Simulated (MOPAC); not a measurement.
**PM7 run of C3H5BCl2 (SMILES C=CCB(Cl)Cl)**

Aim: the vertical ionisation energy of C3H5BCl2 at PM7, from 2 runs. 

The calculation is run with MOPAC 23.2.5.

13 further runs of the same task are left out: 4 that didn't finish, 9 set aside as unsound or not needed.

## (1) The structure to begin with

C3H5BCl2 has 11 atoms, charge 0, and is taken as a singlet. As SMILES, `C=CCB(Cl)Cl`. The shape was relaxed beforehand at PM7. This is one conformer, not always the lowest.

Bond lengths: C1–C2 1.335 Å, C2–C3 1.490 Å, C3–B4 1.590 Å, B4–Cl5 1.716 Å, B4–Cl6 1.716 Å, C1–H7 1.079 Å, C1–H8 1.080 Å, C2–H9 1.093 Å, C3–H10 1.105 Å, C3–H11 1.106 Å. Some angles: C1–C2–C3 123.2°, C2–C3–B4 100.4°, C3–B4–Cl5 119.7°, C3–B4–Cl6 119.7°, Cl5–B4–Cl6 120.7°, C1–C2–H9 121.5°, C3–C2–H9 115.4°, C2–C1–H7 123.3°, C2–C1–H8 124.2°, C2–C3–H10 112.7°.

## (2) Vibrational wavenumbers at PM7

File input.mop:

```
THERMO(200,600,200) FORCE PM7 THREADS=1 AUX(PRECISION=6)
C3H5BCl2

C -1.077030 1 -0.773311 1 0.889273 1
C -0.602637 1 -0.517843 1 -0.332325 1
C 0.835049 1 -0.241381 1 -0.606663 1
B 0.908582 1 1.300026 1 -0.223318 1
Cl 1.388279 1 1.759522 1 1.358708 1
Cl 0.469768 1 2.485686 1 -1.384182 1
H -2.119307 1 -0.967588 1 1.091692 1
H -0.468130 1 -0.816357 1 1.779826 1
H -1.257927 1 -0.498537 1 -1.206341 1
H 1.114045 1 -0.439928 1 -1.657323 1
H 1.513540 1 -0.868017 1 0.002213 1
```

On the command line:

```bash
$ mopac input.mop
```

input.out:

```text
MOPAC v23.2.5
PM7 CALCULATION RESULTS
[...]
           Empirical Formula: C3 H5 B Cl2  =    11 atoms
      MOLECULAR POINT GROUP   :   C1
[...]
 DIPOLE           X         Y         Z       TOTAL
 POINT-CHG.     0.108    -0.344     1.386     1.432
 HYBRID        -0.072    -0.035     0.031     0.086
 SUM            0.035    -0.379     1.417     1.467
          GRADIENT NORM =   0.12645
[...]
          ZERO POINT ENERGY      45.253 KCAL/MOL
[...]
 FREQUENCY            34.33         C  1 -- H  7         +19.2% (999.0%)     21.8%
[...]
 FREQUENCY            82.41         C  1 -- C  2         +28.3% (591.8%)      0.0%
[...]
 FREQUENCY          2711.92         C  1 -- H  8         +46.3% ( 70.1%)     98.7%
[...]
 FREQUENCY          2731.17         C  3 -- H 10         +52.8% ( 71.6%)     97.1%
[...]
 FREQUENCY          2752.18         C  2 -- H  9         +81.8% ( 91.7%)    100.0%
[...]
 FREQUENCY          2785.41         C  1 -- H  7         +49.3% ( 69.5%)     94.9%
[...]
   TEMP. (K)   PARTITION FUNCTION   H.O.F.    ENTHALPY  HEAT CAPACITY ENTROPY
                                   KCAL/MOL   CAL/MOLE    CAL/K/MOL  CAL/K/MOL
 298.00  VIB.     0.1266D+03                  2836.2828    17.9386    19.1372
         ROT.     0.3600D+06                   888.2803     2.9808    28.4049
         INT.     0.4556D+08                  3724.5631    20.9194    47.5421
         TRA.     0.1315D+28                  1480.4672     4.9680    40.3277
         TOT.                      -61.185    5205.0303    25.8874    87.8698
 200.00  VIB.     0.2526D+02                  1343.3361    12.5578    13.1334
         ROT.     0.1979D+06                   596.1613     2.9808    27.2162
[...]
           FORCE CONSTANT IN CARTESIAN COORDINATES (Millidynes/A)
    ATOM   CHEMICAL       X               Y               Z
   NUMBER   SYMBOL  FORCE CONSTANT  FORCE CONSTANT  FORCE CONSTANT
      1       C       14.283736        6.548458        2.200953
      2       C       14.660865        7.487486        2.346809
      3       C        6.575501        6.606353        5.740089
      4       B        3.353652        2.615660        5.020789
      5      Cl        1.878629        1.564070        0.747629
      6      Cl        1.742126        0.808456        1.636213
      7       H        1.944649        3.039519        0.368379
      8       H        2.004519        2.988540        0.383808
      9       H        1.868915        3.301849        0.397710
     10       H        3.582715        0.760727        1.038084
[...]
 * JOB ENDED NORMALLY *
[...]
```

It took 0.58 s on 1 thread of Arm Neoverse N1, shared host.

## (3) The doublet cation: a single-point energy at PM7

File mol.mop:

```
PM7 CHARGE=1 1SCF DISP AUX(PRECISION=6) T=10M THREADS=1
C3H5BCl2 energy

C -1.077030 1 -0.773311 1 0.889273 1
C -0.602637 1 -0.517843 1 -0.332325 1
C 0.835049 1 -0.241381 1 -0.606663 1
B 0.908582 1 1.300026 1 -0.223318 1
Cl 1.388279 1 1.759522 1 1.358708 1
Cl 0.469768 1 2.485686 1 -1.384182 1
H -2.119307 1 -0.967588 1 1.091692 1
H -0.468130 1 -0.816357 1 1.779826 1
H -1.257927 1 -0.498537 1 -1.206341 1
H 1.114045 1 -0.439928 1 -1.657323 1
H 1.513540 1 -0.868017 1 0.002213 1
```

On the command line:

```bash
$ mopac mol.mop
```

mol.out:

```text
MOPAC v23.2.5
PM7 CALCULATION RESULTS
[...]
           Empirical Formula: C3 H5 B Cl2  =    11 atoms
      MOLECULAR POINT GROUP   :   C1
[...]
     SCF FIELD WAS ACHIEVED
[...]
                              SUM =        163.43702 KCAL/MOL = FINAL HEAT OF FORMATION
          TOTAL ENERGY            =      -1018.53980 EV
          ELECTRONIC ENERGY       =      -3514.09735 EV
          CORE-CORE REPULSION     =       2495.55755 EV
          COSMO AREA              =        145.21 SQUARE ANGSTROMS
          COSMO VOLUME            =        140.74 CUBIC ANGSTROMS
          IONIZATION POTENTIAL    =         15.566138 EV
          ALPHA SOMO LUMO (EV)    =        -15.569 -6.582
          BETA  SOMO LUMO (EV)    =        -15.566 -9.323
          NO. OF ALPHA ELECTRONS  =         17
          NO. OF BETA  ELECTRONS  =         16
          MOLECULAR WEIGHT        =        122.7885         POINT GROUP:  C1
[...]
                             CARTESIAN COORDINATES
   1    C       -1.077030000    -0.773311000     0.889273000
   2    C       -0.602637000    -0.517843000    -0.332325000
   3    C        0.835049000    -0.241381000    -0.606663000
   4    B        0.908582000     1.300026000    -0.223318000
   5   Cl        1.388279000     1.759522000     1.358708000
   6   Cl        0.469768000     2.485686000    -1.384182000
   7    H       -2.119307000    -0.967588000     1.091692000
   8    H       -0.468130000    -0.816357000     1.779826000
   9    H       -1.257927000    -0.498537000    -1.206341000
  10    H        1.114045000    -0.439928000    -1.657323000
  11    H        1.513540000    -0.868017000     0.002213000
           Empirical Formula: C3 H5 B Cl2  =    11 atoms
[...]
              NET ATOMIC CHARGES AND DIPOLE CONTRIBUTIONS
  ATOM NO.   TYPE          CHARGE      No. of ELECS.   s-Pop       p-Pop       d-Pop
    1          C          -0.045706        4.0457     1.14878     2.89693
    2          C           0.087188        3.9128     1.13356     2.77925
    3          C          -0.450872        4.4509     1.09085     3.36002
    4          B           0.380239        2.6198     0.69558     1.92418
    5         Cl          -0.022634        7.0226     1.98878     5.03048     0.00337
    6         Cl          -0.000927        7.0009     1.98878     5.00897     0.00318
    7          H           0.201504        0.7985     0.79850
    8          H           0.196195        0.8038     0.80381
    9          H           0.201756        0.7982     0.79824
   10          H           0.226560        0.7734     0.77344
   11          H           0.226697        0.7733     0.77330
 DIPOLE           X         Y         Z       TOTAL
 POINT-CHG.    -3.685    -6.541     0.346     7.515
 HYBRID         0.035    -0.454    -0.079     0.462
 SUM           -3.650    -6.994     0.267     7.894
[...]
                    (S**2)  =    0.760385
[...]
 * JOB ENDED NORMALLY *
[...]
```

It took 0.06 s on 1 thread of Arm Neoverse N1, shared host.

## (4) What came out

Level: PM7.

```
                                          quantity           value
                     run 2, PM7: heat of formation  -61.2 kcal/mol
            run 2, PM7: lowest harmonic wavenumber         34 cm⁻¹
           run 2, PM7: highest harmonic wavenumber       2785 cm⁻¹
                     run 2, PM7: zero-point energy    189.3 kJ/mol
                      doublet cation: total energy    -37.43065 Eh
        doublet cation: HOMO energy (over α and β)       -15.57 eV
        doublet cation: LUMO energy (over α and β)        -9.32 eV
                 doublet cation: dispersion energy    -4.17 kJ/mol
                 doublet cation: heat of formation  163.4 kcal/mol
                              doublet cation: ⟨S²⟩           0.760
vertical ionisation energy (to the doublet cation)        9.741 eV
```

**Reading.** The vertical ionisation energy comes to 9.74 eV (225 kcal/mol). All 27 modes (run 2, PM7) are real, so the shape is a minimum at this level.
